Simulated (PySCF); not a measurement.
# PdH4 (triplet): changing the method

Aim: see what other levels and later steps give for PdH4 (triplet).

Program: PySCF 2.14.0. Level of theory: method and basis as typed in the scripts. These are calculated values, not measurements.

1 further run of the same task is left out (for a known fault of the program).

## 1. The system as given

PdH4 (triplet): 5 atoms, charge 0, spin multiplicity 3.

Bond lengths: Pd1–H2 1.696 Å, Pd1–H3 1.696 Å, Pd1–H4 1.696 Å, Pd1–H5 1.696 Å. Angles: H2–Pd1–H3 146.7°, H2–Pd1–H4 180.0°, H2–Pd1–H5 33.3°, H3–Pd1–H4 33.3°, H3–Pd1–H5 180.0°, H4–Pd1–H5 146.7°.

Coordinates:

```
Pd    0.0000    0.0000    0.0000
H     1.4926   -0.8061    0.0000
H    -0.8061    1.4926    0.0000
H    -1.4926    0.8061    0.0000
H     0.8061   -1.4926    0.0000
```

## 2. Base script

Contents of input.py:

```python
from pyscf import gto, dft

mol = gto.M(
    atom='Pd 0 0 0; H 1.4926 -0.8061 0; H -0.8061 1.4926 0; H -1.4926 0.8061 0; H 0.8061 -1.4926 0',
    basis='crenbl',
    ecp={'Pd': 'crenbl'},
    charge=0,
    spin=2,
    verbose=3,
)
mf = dft.UKS(mol, xc='pbesol')
mf.kernel()
g = mf.nuc_grad_method()
g.grid_response = True
g.kernel()
mf.dip_moment()
print('orbital energies (hartree):', [e[max(0, n-3):n+3].round(4) for e, n in zip(mf.mo_energy, mol.nelec)])
```

Launch:

```console
OMP_NUM_THREADS=1 python input.py
```

The program printed:

```text
WARN: HOMO -0.322898460169174 >= LUMO -0.61678030589206

WARN: HOMO 0.0612648442124186 >= LUMO 0.0454236691548289

WARN: HOMO -0.354385093608443 >= LUMO -0.638654799223912

WARN: HOMO -0.280704464328173 >= LUMO -0.488394416271841

WARN: HOMO -0.103025682944032 >= LUMO -0.208141893697386

WARN: HOMO -0.124723362091957 >= LUMO -0.234632720705815

WARN: HOMO -0.121167232032694 >= LUMO -0.232000600173905

WARN: HOMO -0.121164885471627 >= LUMO -0.232749390635516

WARN: HOMO -0.12166502385948 >= LUMO -0.233110652818965

WARN: HOMO -0.121623999960721 >= LUMO -0.233089643974702

WARN: HOMO -0.121632176607381 >= LUMO -0.233105883744784

WARN: HOMO -0.121633901863384 >= LUMO -0.233109002938142

WARN: HOMO -0.121633974198918 >= LUMO -0.233108843829909

converged SCF energy = -129.281868287348  <S^2> = 2.0012164  2S+1 = 3.0008108
--------------- UKS gradients ---------------
         x                y                z
0 Pd     0.0000000000    -0.0000000000    -0.0000000000
1 H    -0.0092062776    -0.0075752150     0.0000000000
2 H    -0.0075752150    -0.0092062776     0.0000000000
3 H     0.0092062776     0.0075752150    -0.0000000000
4 H     0.0075752150     0.0092062776    -0.0000000000
----------------------------------------------
Dipole moment(X, Y, Z, Debye):  0.00000, -0.00000, -0.00000
orbital energies (hartree): [array([-0.269 , -0.2684, -0.1216, -0.0477, -0.0258,  0.0083]), array([-0.2913, -0.2492, -0.2491, -0.2331, -0.0845, -0.0231])]
```

Run time: 9.5 s. Hardware: 1 thread of Arm Neoverse N1, shared host; peak memory 0.33 GiB.

In short: E(SCF) = -129.281868 Eh, ⟨S²⟩ = 2.001, μ = 0.00 D.

No search for the lowest state was made; open d or f shells can end in a higher solution. The triplet is typed in the script; nothing here shows that it is the ground state.

## 3. Camb3lyp

Run 1 changes functional: pbesol → camb3lyp.

Edit input.py of step 2 so:

```diff
@@ -10,3 +10,3 @@
 )
-mf = dft.UKS(mol, xc='pbesol')
+mf = dft.UKS(mol, xc='camb3lyp')
 mf.kernel()
```

Launch:

```console
OMP_NUM_THREADS=1 python input.py
```

The program printed:

```text
WARN: HOMO -0.27622095137471 >= LUMO -0.643367999709617

WARN: HOMO 0.0676821820823217 >= LUMO 0.0503153759659969

WARN: HOMO -0.349298132514502 >= LUMO -0.488607320102285

converged SCF energy = -129.410967888762  <S^2> = 2.0032881  2S+1 = 3.0021913
--------------- UKS gradients ---------------
         x                y                z
0 Pd    -0.0000000000     0.0000000000    -0.0000000000
1 H    -0.0052861153     0.0012628505     0.0000000000
2 H     0.0012628505    -0.0052861153     0.0000000000
3 H     0.0052861153    -0.0012628505     0.0000000000
4 H    -0.0012628505     0.0052861153     0.0000000000
----------------------------------------------
Dipole moment(X, Y, Z, Debye):  0.00000, -0.00000, -0.00000
orbital energies (hartree): [array([-0.3903, -0.3837, -0.1822,  0.0018,  0.0427,  0.0493]), array([-0.4135, -0.37  , -0.3699, -0.1285, -0.0304,  0.0048])]
```

Run time: 12 s. Hardware: 1 thread of Arm Neoverse N1, shared host; peak memory 0.33 GiB.

This run: E(SCF) = -129.410968 Eh, ⟨S²⟩ = 2.003, μ = 0.00 D.

## 4. B3lyp

Run 2 changes functional: pbesol → b3lyp.

Edit input.py of step 2 so:

```diff
@@ -10,3 +10,3 @@
 )
-mf = dft.UKS(mol, xc='pbesol')
+mf = dft.UKS(mol, xc='b3lyp')
 mf.kernel()
```

Launch:

```console
OMP_NUM_THREADS=1 python input.py
```

The program printed, shortened:

```text
[lines on the frontier levels of each cycle are left out]
converged SCF energy = -129.506528849617  <S^2> = 2.0017101  2S+1 = 3.0011398
--------------- UKS gradients ---------------
         x                y                z
0 Pd    -0.0000000000     0.0000000000     0.0000000000
1 H    -0.0071955211     0.0010922612     0.0000000000
2 H     0.0010922612    -0.0071955211     0.0000000000
3 H     0.0071955211    -0.0010922612    -0.0000000000
4 H    -0.0010922612     0.0071955211    -0.0000000000
----------------------------------------------
Dipole moment(X, Y, Z, Debye):  0.00000, -0.00000, -0.00000
orbital energies (hartree): [array([-0.3237, -0.3199, -0.1413, -0.0309, -0.0013,  0.0247]), array([-0.3469, -0.3034, -0.3034, -0.1898, -0.0712, -0.0226])]
```

Wall time 9.8 s (1 thread of Arm Neoverse N1, shared host).

This run: E(SCF) = -129.506529 Eh, ⟨S²⟩ = 2.002, μ = 0.00 D.

## 5. ROKS

Run 3 changes SCF type: UKS → ROKS.

Edit input.py of step 2 so:

```diff
@@ -10,3 +10,3 @@
 )
-mf = dft.UKS(mol, xc='pbesol')
+mf = dft.ROKS(mol, xc='pbesol')
 mf.kernel()
@@ -16,2 +16,2 @@
 mf.dip_moment()
-print('orbital energies (hartree):', [e[max(0, n-3):n+3].round(4) for e, n in zip(mf.mo_energy, mol.nelec)])
+print('orbital energies (hartree):', mf.mo_energy[..., max(0, mol.nelec[1]-3):mol.nelec[0]+3].round(4))
```

Launch:

```console
OMP_NUM_THREADS=1 python input.py
```

The program printed:

```text
converged SCF energy = -129.281507063878
--------------- ROKS gradients ---------------
         x                y                z
0 Pd    -0.0000000000     0.0000000000     0.0000000000
1 H    -0.0092353299    -0.0075045815     0.0000000000
2 H    -0.0075045815    -0.0092353299     0.0000000000
3 H     0.0092353299     0.0075045815    -0.0000000000
4 H     0.0075045815     0.0092353299    -0.0000000000
----------------------------------------------
Dipole moment(X, Y, Z, Debye): -0.00000,  0.00000, -0.00000
orbital energies (hartree): [-0.2967 -0.2591 -0.2591 -0.2549 -0.1031 -0.0356 -0.0117  0.0231]
```

It took 12 s on 1 thread of Arm Neoverse N1, shared host.

Result: E(SCF) = -129.281507 Eh (+0.0098 eV from the base), μ = 0.00 D.

## 6. Side by side

```csv
run,E(SCF) (hartree),from base (eV),SCF dipole (D)
base,-129.281868,0,0.00
camb3lyp,-129.410968,not comparable,0.00
b3lyp,-129.506529,not comparable,0.00
ROKS,-129.281507,+0.0098,0.00
```

Wall time on 1 thread of Arm Neoverse N1, shared host, start-up included: base 9.5 s; camb3lyp 12 s; b3lyp 9.8 s; ROKS 12 s.

What this shows: A lower total energy from another functional means nothing by itself.
